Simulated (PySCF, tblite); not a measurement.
# C4H9BrO2Si: geometry, infrared bands and NMR shifts

Aim: predict the infrared bands and NMR shifts of C4H9BrO2Si (`CCO[SiH2]O/C=C/Br`).

Programs: tblite 0.8.0 and PySCF 2.14.0, with density-fitted response routines of our own. Each step states its level of theory. These are calculated values for one molecule in the gas phase, unless marked as measured. Atoms are numbered from 0 throughout.

## Step 1: Starting geometry

17 atoms, charge 0, multiplicity 1; geometry from: force field or distance geometry start.

Bonds of the start (Å): C0–C1 1.49, C1–O2 1.41, O2–Si3 1.72, Si3–O4 1.72, O4–C5 1.38, C5–C6 1.32, C6–Br7 1.93, C0–H8 1.11, C0–H9 1.14, C0–H10 1.12, C1–H11 1.12, C1–H12 1.12, Si3–H13 1.48, Si3–H14 1.50, C5–H15 1.07, C6–H16 1.09.

## Step 2: Geometry optimisation with GFN2-xTB

What the job is given:

```
{"job": {"kind": "relax", "xc": "GFN2-xTB", "basis": "xTB"}, "charge": 0, "multiplicity": 1}
C     -2.632000     1.151800    -0.262900
C     -1.607900     0.241100     0.309400
O     -0.925900    -0.537900    -0.653500
Si     0.192100    -1.488600     0.236900
O      1.707400    -1.653000    -0.551600
C      2.627400    -0.647800    -0.767300
C      2.668700     0.445000    -0.030000
Br     4.035900     1.731600    -0.463600
H     -2.172900     1.775900    -1.052400
H     -2.958100     1.863600     0.560600
H     -3.548000     0.613600    -0.611700
H     -0.802500     0.814200     0.834900
H     -1.994900    -0.485700     1.074100
H     -0.356200    -2.822800     0.564700
H      0.431300    -0.846700     1.565800
H      3.344800    -0.773900    -1.554700
H      1.983700     0.631500     0.791400
```

On the command line:

```
$ OMP_NUM_THREADS=1 python probes_run.py task.json out
```

One launch serves the whole session: the jobs run in the order shown.

Output:

```text
step      E/eV     max force
  0    -738.50166    2.516
  1    -738.75367    1.681
  2    -738.90231    1.049
  3    -738.96412    0.786
  4    -739.03350    0.672
  5    -739.06657    0.631
  6    -739.13634    0.745
  7    -739.17656    0.479
  8    -739.20292    0.396
  9    -739.22858    0.407
 10    -739.25989    0.556
 11    -739.29702    0.596
 12    -739.33634    0.434
 13    -739.36778    0.368
 14    -739.39219    0.508
 15    -739.42054    0.592
 16    -739.44453    0.360
 17    -739.45824    0.291
 18    -739.46874    0.223
 19    -739.47849    0.281
 20    -739.48889    0.262
 21    -739.49944    0.241
 22    -739.50852    0.236
 23    -739.51643    0.202
 24    -739.52382    0.185
 25    -739.52919    0.175
 26    -739.53281    0.183
 27    -739.53632    0.139
 28    -739.54053    0.138
 29    -739.54560    0.133
 30    -739.54863    0.120
 31    -739.55119    0.119
 32    -739.55388    0.129
 33    -739.55738    0.127
 34    -739.56086    0.148
 35    -739.56398    0.137
 36    -739.56673    0.122
 37    -739.56929    0.162
 38    -739.57163    0.159
 39    -739.57432    0.119
 40    -739.57703    0.117
 41    -739.57971    0.112
 42    -739.58195    0.111
 43    -739.58509    0.140
 44    -739.58747    0.130
 45    -739.58943    0.093
 46    -739.59098    0.136
 47    -739.59300    0.127
 48    -739.59542    0.109
 49    -739.59751    0.091
 50    -739.59871    0.101
 51    -739.60065    0.106
 52    -739.60236    0.097
 53    -739.60371    0.085
 54    -739.60454    0.070
 55    -739.60525    0.066
 56    -739.60611    0.059
 57    -739.60668    0.060
 58    -739.60732    0.061
 59    -739.60788    0.066
 60    -739.60849    0.075
 61    -739.60912    0.059
 62    -739.60976    0.066
 63    -739.61033    0.064
 64    -739.61086    0.055
 65    -739.61139    0.056
 66    -739.61202    0.056
 67    -739.61275    0.059
 68    -739.61347    0.063
 69    -739.61397    0.078
 70    -739.61455    0.062
 71    -739.61503    0.044
 72    -739.61561    0.047
 73    -739.61584    0.034
 74    -739.61605    0.032
 75    -739.61618    0.027
 76    -739.61632    0.025
 77    -739.61648    0.031
 78    -739.61665    0.035
 79    -739.61680    0.025
 80    -739.61690    0.020
 81    -739.61696    0.018
 82    -739.61700    0.016
 83    -739.61704    0.014
 84    -739.61707    0.013
 85    -739.61710    0.015
 86    -739.61714    0.021
 87    -739.61720    0.024
 88    -739.61727    0.020
 89    -739.61736    0.022
 90    -739.61745    0.021
 91    -739.61754    0.029
 92    -739.61766    0.033
 93    -739.61778    0.023
 94    -739.61786    0.017
 95    -739.61791    0.020
 96    -739.61796    0.022
 97    -739.61804    0.025
 98    -739.61816    0.028
 99    -739.61831    0.033
100    -739.61847    0.031
101    -739.61861    0.030
102    -739.61873    0.027
103    -739.61885    0.023
104    -739.61898    0.028
105    -739.61912    0.030
106    -739.61931    0.039
107    -739.61957    0.037
108    -739.61989    0.046
109    -739.62020    0.060
110    -739.62050    0.062
111    -739.62087    0.055
112    -739.62136    0.050
113    -739.62193    0.054
114    -739.62226    0.075
115    -739.62281    0.093
116    -739.62334    0.071
117    -739.62482    0.138
118    -739.62596    0.124
119    -739.62724    0.072
120    -739.62605    0.267
121    -739.62875    0.074
122    -739.62928    0.071
123    -739.63016    0.086
124    -739.63095    0.093
125    -739.63204    0.106
126    -739.63460    0.056
127    -739.63513    0.099
128    -739.63473    0.101
129    -739.63565    0.042
130    -739.63586    0.040
131    -739.63630    0.060
132    -739.63661    0.040
133    -739.63692    0.050
134    -739.63737    0.057
135    -739.63806    0.075
136    -739.63928    0.099
137    -739.63987    0.132
138    -739.64110    0.097
139    -739.64145    0.081
140    -739.64247    0.052
141    -739.64290    0.055
142    -739.64349    0.051
143    -739.64399    0.057
144    -739.64441    0.053
145    -739.64478    0.052
146    -739.64483    0.051
147    -739.64520    0.037
148    -739.64528    0.023
149    -739.64536    0.021
150    -739.64546    0.018
151    -739.64552    0.020
152    -739.64563    0.018
153    -739.64573    0.021
154    -739.64582    0.025
155    -739.64592    0.029
156    -739.64607    0.035
157    -739.64631    0.040
158    -739.64670    0.044
159    -739.64726    0.056
160    -739.64796    0.074
161    -739.64873    0.081
162    -739.64946    0.074
163    -739.64832    0.151
164    -739.65022    0.072
165    -739.65055    0.034
166    -739.65089    0.035
167    -739.65129    0.036
168    -739.65148    0.031
169    -739.65171    0.025
170    -739.65186    0.031
171    -739.65201    0.039
172    -739.65217    0.025
173    -739.65232    0.033
174    -739.65244    0.016
175    -739.65251    0.021
176    -739.65257    0.021
177    -739.65262    0.018
178    -739.65265    0.010
179    -739.65268    0.011
180    -739.65270    0.009
```

Step by step: (not every step is listed)

```csv
step,energy from step 0 (eV),largest force (eV/Å)
0,0.0000,2.5156
1,-0.2520,1.6813
2,-0.4007,1.0495
3,-0.4625,0.7864
4,-0.5318,0.6721
5,-0.5649,0.6314
6,-0.6347,0.7448
7,-0.6749,0.4794
8,-0.7013,0.3962
24,-1.0222,0.1853
40,-1.0754,0.1172
56,-1.1044,0.0594
72,-1.1139,0.0466
88,-1.1156,0.0197
104,-1.1173,0.0276
120,-1.1244,0.2665
136,-1.1376,0.0993
152,-1.1440,0.0185
168,-1.1498,0.0312
175,-1.1508,0.0207
176,-1.1509,0.0207
177,-1.1510,0.0179
178,-1.1510,0.0100
179,-1.1510,0.0112
180,-1.1510,0.0092
```

Distances of close pairs at the start and the end, largest changes first:

```csv
bond,before (Å),after (Å),change (Å)
O2–Si3,1.717,1.615,-0.101
Si3–O4,1.716,1.629,-0.087
C0–H9,1.136,1.086,-0.050
C6–Br7,1.927,1.880,-0.047
O4–C5,1.380,1.333,-0.046
C0–C1,1.485,1.520,+0.035
Si3–H14,1.495,1.464,-0.031
C0–H10,1.118,1.087,-0.031
```

The next job starts from the end point, and lists it.

## Step 3: Vibrational analysis with GFN2-xTB

What the job is given:

```
{"job": {"kind": "ir", "xc": "GFN2-xTB", "basis": "xTB"}, "charge": 0, "multiplicity": 1}
C     -2.772988     0.500073    -0.044341
C     -1.477927     0.945427     0.615170
O     -0.347591     0.351961     0.037736
Si     0.058157    -1.201764    -0.137081
O      1.465221    -1.228805    -0.956918
C      2.638493    -0.613161    -0.807588
C      2.909484     0.308280     0.105018
Br     4.608236     1.107235     0.204852
H     -2.725887     0.684808    -1.114196
H     -3.610136     1.050801     0.375272
H     -2.926932    -0.563819     0.117942
H     -1.346282     2.026814     0.501341
H     -1.504605     0.705984     1.685182
H     -0.764912    -1.952677    -1.070262
H      0.208132    -1.835211     1.174190
H      3.382363    -0.938076    -1.527463
H      2.200176     0.664157     0.831236
```

Output:

```text
mode    cm-1     km/mol
  1      26.5      0.12
  2      37.5      0.02
  3      64.7      0.84
  4      91.9      2.04
  5      99.5      0.56
  6     150.1      1.24
  7     198.6      5.47
  8     241.6      1.59
  9     251.9      1.69
 10     294.4     12.72
 11     420.1      7.36
 12     444.7     15.60
 13     582.7    169.53
 14     633.1      7.24
 15     680.1      3.88
 16     717.0     71.02
 17     760.2     34.30
 18     777.3     16.40
 19     802.5    201.57
 20     812.9    391.48
 21     833.3      1.57
 22     959.1     20.38
 23     983.5     37.97
 24    1093.7      8.84
 25    1148.9     26.26
 26    1167.5    349.60
 27    1177.2     71.19
 28    1225.4    290.69
 29    1263.3      4.69
 30    1289.4     25.15
 31    1339.7      5.26
 32    1400.0     10.21
 33    1477.6      3.04
 34    1478.7      3.12
 35    1495.3      2.64
 36    1667.3     71.41
 37    2241.5    278.02
 38    2347.1    215.45
 39    2903.1     47.03
 40    2937.7     26.59
 41    3028.1     28.77
 42    3043.9     31.74
 43    3049.0     15.06
 44    3051.0     26.95
 45    3118.1     21.55
```

Which atoms move in the most intense modes:

```csv
cm⁻¹,km/mol,atoms
583,169.5,"H13 38 %, H14 27 %, Si3 18 %"
802,201.6,"H14 51 %, H13 42 %"
813,391.5,"Si3 36 %, H13 26 %, H14 17 %"
1168,349.6,"O2 35 %, C1 28 %, H16 13 %"
1225,290.7,"O4 46 %, C5 33 %"
1667,71.4,"C5 55 %, C6 39 %"
2242,278.0,H14 94 %
2347,215.4,H13 94 %
```

## Step 4: Nuclear shieldings: PBE0/pcSseg-1

Same as in step 3 but for these lines:

```diff
@@ -1,2 +1,2 @@
-{"job": {"kind": "ir", "xc": "GFN2-xTB", "basis": "xTB"}, "charge": 0, "multiplicity": 1}
+{"job": {"kind": "nmr", "xc": "PBE0", "basis": "pcSseg-1"}, "charge": 0, "multiplicity": 1}
 C     -2.772988     0.500073    -0.044341
```

Level: GIAO PBE0/pcSseg-1 NMR shielding, non-relativistic, gas phase.

Output:

```text
coarse grid: 67072 points
cycle   1  E = -3170.7401794321  dE = -7.993e-02  |g| = 1.093e+00  |ddm| = 3.794e+00
cycle   2  E = -3170.5533966836  dE =  1.868e-01  |g| = 1.368e+00  |ddm| = 1.705e+00
cycle   3  E = -3170.8654570601  dE = -3.121e-01  |g| = 2.721e-01  |ddm| = 1.345e+00
cycle   4  E = -3170.8774466787  dE = -1.199e-02  |g| = 8.484e-02  |ddm| = 2.397e-01
cycle   5  E = -3170.8788138861  dE = -1.367e-03  |g| = 3.261e-02  |ddm| = 8.485e-02
cycle   6  E = -3170.8790541796  dE = -2.403e-04  |g| = 7.631e-03  |ddm| = 2.965e-02
cycle   7  E = -3170.8790654344  dE = -1.125e-05  |g| = 2.088e-03  |ddm| = 6.343e-03
cycle   8  E = -3170.8790661395  dE = -7.051e-07  |g| = 6.627e-04  |ddm| = 1.800e-03
final grid: 140600 points
cycle   9  E = -3170.8790775171  dE =  3.189e-08  |g| = 9.281e-04  |ddm| = 1.809e-03
cycle  10  E = -3170.8790773336  dE =  1.835e-07  |g| = 1.363e-03  |ddm| = 1.536e-03
cycle  11  E = -3170.8790776807  dE = -3.471e-07  |g| = 8.731e-05  |ddm| = 9.259e-04
cycle  12  E = -3170.8790776822  dE = -1.528e-09  |g| = 9.164e-06  |ddm| = 6.394e-05
cycle  13  E = -3170.8790776822  dE = -1.546e-11  |g| = 4.918e-06  |ddm| = 1.003e-05
converged SCF energy = -3170.8790776822

GIAO shielding tensors (ppm)
atom      isotropic    diamagn.    paramagn.     s11        s22        s33       span
  0 C      165.441     249.640     -84.199    150.359    163.057    182.908     32.550
  1 C      124.158     241.158    -117.000     92.598    112.258    167.617     75.018
  2 O      279.629     402.604    -122.974    238.677    271.722    328.489     89.812
  3 Si     389.309     883.536    -494.227    373.608    383.087    411.232     37.624
  4 O      207.185     396.995    -189.810    141.789    169.781    309.985    168.196
  5 C       32.466     242.833    -210.367    -72.643     74.272     95.770    168.413
  6 C       79.131     255.447    -176.316     -1.748    105.270    133.871    135.619
  7 Br    2280.097    3119.286    -839.189   1862.528   2023.499   2954.265   1091.736
  8 H       30.114      30.221      -0.107     26.690     28.556     35.095      8.404
  9 H       30.544      27.300       3.244     26.739     27.381     37.512     10.773
 10 H       30.468      30.505      -0.037     26.608     29.615     35.180      8.572
 11 H       27.488      29.780      -2.292     21.921     27.923     32.619     10.698
 12 H       27.515      30.302      -2.787     22.467     27.718     32.359      9.892
 13 H       26.826      31.797      -4.971     22.397     25.922     32.160      9.763
 14 H       26.613      31.595      -4.982     23.656     24.789     31.395      7.739
 15 H       24.835      27.731      -2.896     20.028     24.796     29.680      9.651
 16 H       26.142      33.173      -7.031     19.724     25.880     32.822     13.097
```

Run time: 93 s. Hardware: 1 thread of Arm Neoverse N1, shared host; peak memory 1.1 GiB.

The references, computed at this level on geometries of the same kind, shield at (ppm): 1H TMS 31.72, 13C TMS 186.9, 29Si TMS 349.2, 17O H2O 336.1, 79Br HBr 2622. Their shielding less the atom's gives the shift. The references are single molecules in the gas phase, so shifts against H2O, NH3, PH3, H3PO4 or CFCl3 are not on the usual liquid scales and can be off by tens of ppm. Atoms listed in one row are averaged.

```csv
atoms,environment,σ (ppm),δ (ppm),δ scaled to CDCl3
C5,alkene carbon bearing oxygen,32.5,154.5,148.8
C6,β carbon of an enol-ether or enamine type C=C,79.1,107.8,88.4
C1,sp3 CH2 bonded to O,124.2,62.8,59.3
C0,methyl carbon,165.4,21.5,19.1
H15,hydrogen on an alkene carbon bearing oxygen,24.83,6.88,6.59
H16,hydrogen on a β carbon of an enol-ether or enamine type C=C,26.14,5.58,5.36
"H13, H14",hydrogen on a silicon bonded to 2 O,26.72,5.00,–
"H11, H12",hydrogen on an sp3 CH2 bonded to O,27.50,4.22,4.08
"H8, H9, H10",hydrogen on a methyl carbon,30.38,1.34,1.37
O4,"oxygen bonded to C, Si",207.2,128.9,–
O2,"oxygen bonded to C, Si",279.6,56.4,–
Si3,"silicon bonded to 2 O, 2 H",389.3,-40.2,–
Br7,bromine bonded to C,2280,342,–
```

The scaled column applies a straight-line fit of computed shieldings to shifts measured in CDCl3, with any fitted terms for Cl, Br or S neighbours (root-mean-square error 0.16 ppm for H, 1.9 ppm for C).

Charges from the same density, by scheme (e):

```csv
atoms,Mulliken,IAO,Hirshfeld,ESP fit
C0,-0.33,-0.44,-0.12,-0.23
C1,0.06,-0.04,0.02,0.23
O2,-0.64,-0.65,-0.22,-0.43
Si3,0.97,1.21,0.45,0.82
O4,-0.58,-0.57,-0.19,-0.45
C5,0.28,0.07,0.03,0.32
C6,-0.25,-0.31,-0.09,-0.57
Br7,-0.12,0.01,-0.04,-0.02
```

Mayer bond orders: C0–C1 1.06, C1–O2 0.87, O2–Si3 0.97, Si3–O4 0.93, O4–C5 0.98, C5–C6 1.80, C6–Br7 1.02.

The fields below are evaluated on a grid from the run's orbitals.

Frontier orbitals at PBE0/pcSseg-1, with the share of their density that lies nearest to each atom:

```csv
orbital,energy (eV),lies on
HOMO,-6.58,"Br7 35 %; C5, C6 about 22 % each; O4 14 %"
LUMO,0.20,"C5, C6 about 21 % each; Si3 8 %; 4 H atoms about 6 % each"
```

ELF in a plane through or near 9 of the atoms.

Ten even steps from ' ' (0.00) to '@' (1.00):
```
                                                        
                                                        
        ..::::..                                        
      ..==####++..                                      
      --**%%%%##..            ::**##::                  
    ::**==::++**..  ..        ++@@@@##                  
  ..==##..==::**::==##..      ==@@@@**    --..          
  ::++%%++::==%%++%%@@    **++::**++==..%%@@@@..        
  ..++%%%%##****++==**  ::%%%%##----%%**@@@@@@++        
    ::++++::..**%%##..  ..##::****##**::@@@@@@--        
      ..    ..++====::::..**%%##----==::****++          
          ::##%%..**##%%==  ::==....%%@@%%--            
          ++%%%%==##--##==....--..  %%@@%%--            
          ::==....**%%##::**@@@@%%  ::**++..            
                  ++##--..@@@@@@@@                      
                  ..::    @@@@@@@@::                    
                          %%@@@@%%..                    
                          ..--::                        
                                                        
                                                        
```
The map spans 14.0 Å across and 9.8 Å up, centred on the molecule. Atoms in the plane (x, y in Å): C0 (2.8, 0.0), C1 (1.6, 0.9), O2 (0.4, 0.3), O4 (-1.7, -1.3), C5 (-2.8, -0.5), C6 (-2.8, 0.7), Br7 (-4.4, 1.7), H9 (3.7, 0.6), H13 (0.4, -2.3).

log10 of the density (e/Å³) in the same plane.

Values, 10 rows by 14 columns:
```
-4.0 -4.0 -4.0 -4.0 -4.0 -4.0 -4.0 -4.0 -4.0 -4.0 -4.0 -4.0 -4.0 -4.0
-4.0 -3.2 -2.2 -2.1 -2.9 -4.0 -4.0 -4.0 -3.6 -3.7 -4.0 -4.0 -4.0 -4.0
-3.6 -1.9 -0.7 -0.6 -1.7 -2.7 -3.6 -2.8 -1.7 -2.0 -3.2 -4.0 -4.0 -4.0
-3.0 -1.3  0.4  0.5 -0.7 -1.0 -2.1 -1.5 -0.2 -0.7 -1.8 -2.3 -3.6 -4.0
-3.2 -1.5 -0.3 -0.2  1.1 -0.5 -1.0  0.4  0.2  0.0  0.0 -1.0 -2.9 -4.0
-4.0 -2.6 -1.7 -0.8  0.4 -0.5 -0.7  0.5 -0.4  0.1  0.0 -1.3 -3.0 -4.0
-4.0 -4.0 -2.5 -0.8 -0.2  1.2 -0.1 -0.3 -1.2 -0.7 -0.8 -2.3 -3.7 -4.0
-4.0 -4.0 -3.4 -2.2 -1.5 -0.6 -0.9  0.2 -0.9 -2.2 -2.4 -3.4 -4.0 -4.0
-4.0 -4.0 -4.0 -4.0 -3.3 -2.5 -2.2 -1.3 -1.8 -3.2 -4.0 -4.0 -4.0 -4.0
-4.0 -4.0 -4.0 -4.0 -4.0 -4.0 -3.4 -3.0 -3.2 -4.0 -4.0 -4.0 -4.0 -4.0
```
The map spans 14.0 Å across and 9.8 Å up, centred on the molecule. Atoms in the plane (x, y in Å): C0 (2.8, 0.0), C1 (1.6, 0.9), O2 (0.4, 0.3), O4 (-1.7, -1.3), C5 (-2.8, -0.5), C6 (-2.8, 0.7), Br7 (-4.4, 1.7), H9 (3.7, 0.6), H13 (0.4, -2.3).

On the surface of density 0.002 e/bohr³ the electrostatic potential runs from -0.90 V near O2 to 1.33 V near H10.

## Step 5: Results

| quantity | value |
| --- | --- |
| strongest single infrared mode (GFN2-xTB) | 813 cm⁻¹, 391 km/mol |
| zero-point energy (GFN2-xTB) | 76.9 kcal/mol |
| 13C shifts against TMS (PBE0/pcSseg-1) | 154.5, 107.8, 62.8, 21.5 ppm |
| 1H shifts against TMS (PBE0/pcSseg-1, means over atoms taken as alike) | 6.88, 5.58, 5.00, 4.22, 1.34 ppm |
| 17O shifts against H2O (PBE0/pcSseg-1) | 128.9, 56.4 ppm |
| 29Si shifts against TMS (PBE0/pcSseg-1) | -40.2 ppm |
| 79Br shifts against HBr (PBE0/pcSseg-1) | 342 ppm |
| surface potential, least and greatest | -0.90 V and 1.33 V |

**Reading.** The optimisation took 180 steps and gained 1.151 eV; among the close pairs (by a distance rule), O2–Si3 changed most, from 1.717 to 1.615 Å. No mode is imaginary among the 45: a minimum at this level. The strongest single mode, at 813 cm⁻¹, is carried by Si3, H13, H14. GFN2-xTB is a fitted tight-binding method: band positions and strengths are rough. Its intensities can rank the bands wrongly. C6 stands next to heavy halogen, whose spin-orbit shielding this run leaves out, so the computed shift lies too far downfield, most of all for carbon beside Br or I. The most deshielded carbon is C5 (alkene carbon bearing oxygen), at 154.5 ppm: an sp2 carbon further deshielded by the attached heteroatom. The most deshielded hydrogen is H15 (hydrogen on an alkene carbon bearing oxygen), at 6.88 ppm: olefinic region. At PBE0/pcSseg-1: The widest tensor belongs to Br7: span 1092 ppm, with a paramagnetic part of -839 ppm. Spin-orbit coupling is left out, which matters for shieldings and couplings at and beside the heavy atoms.
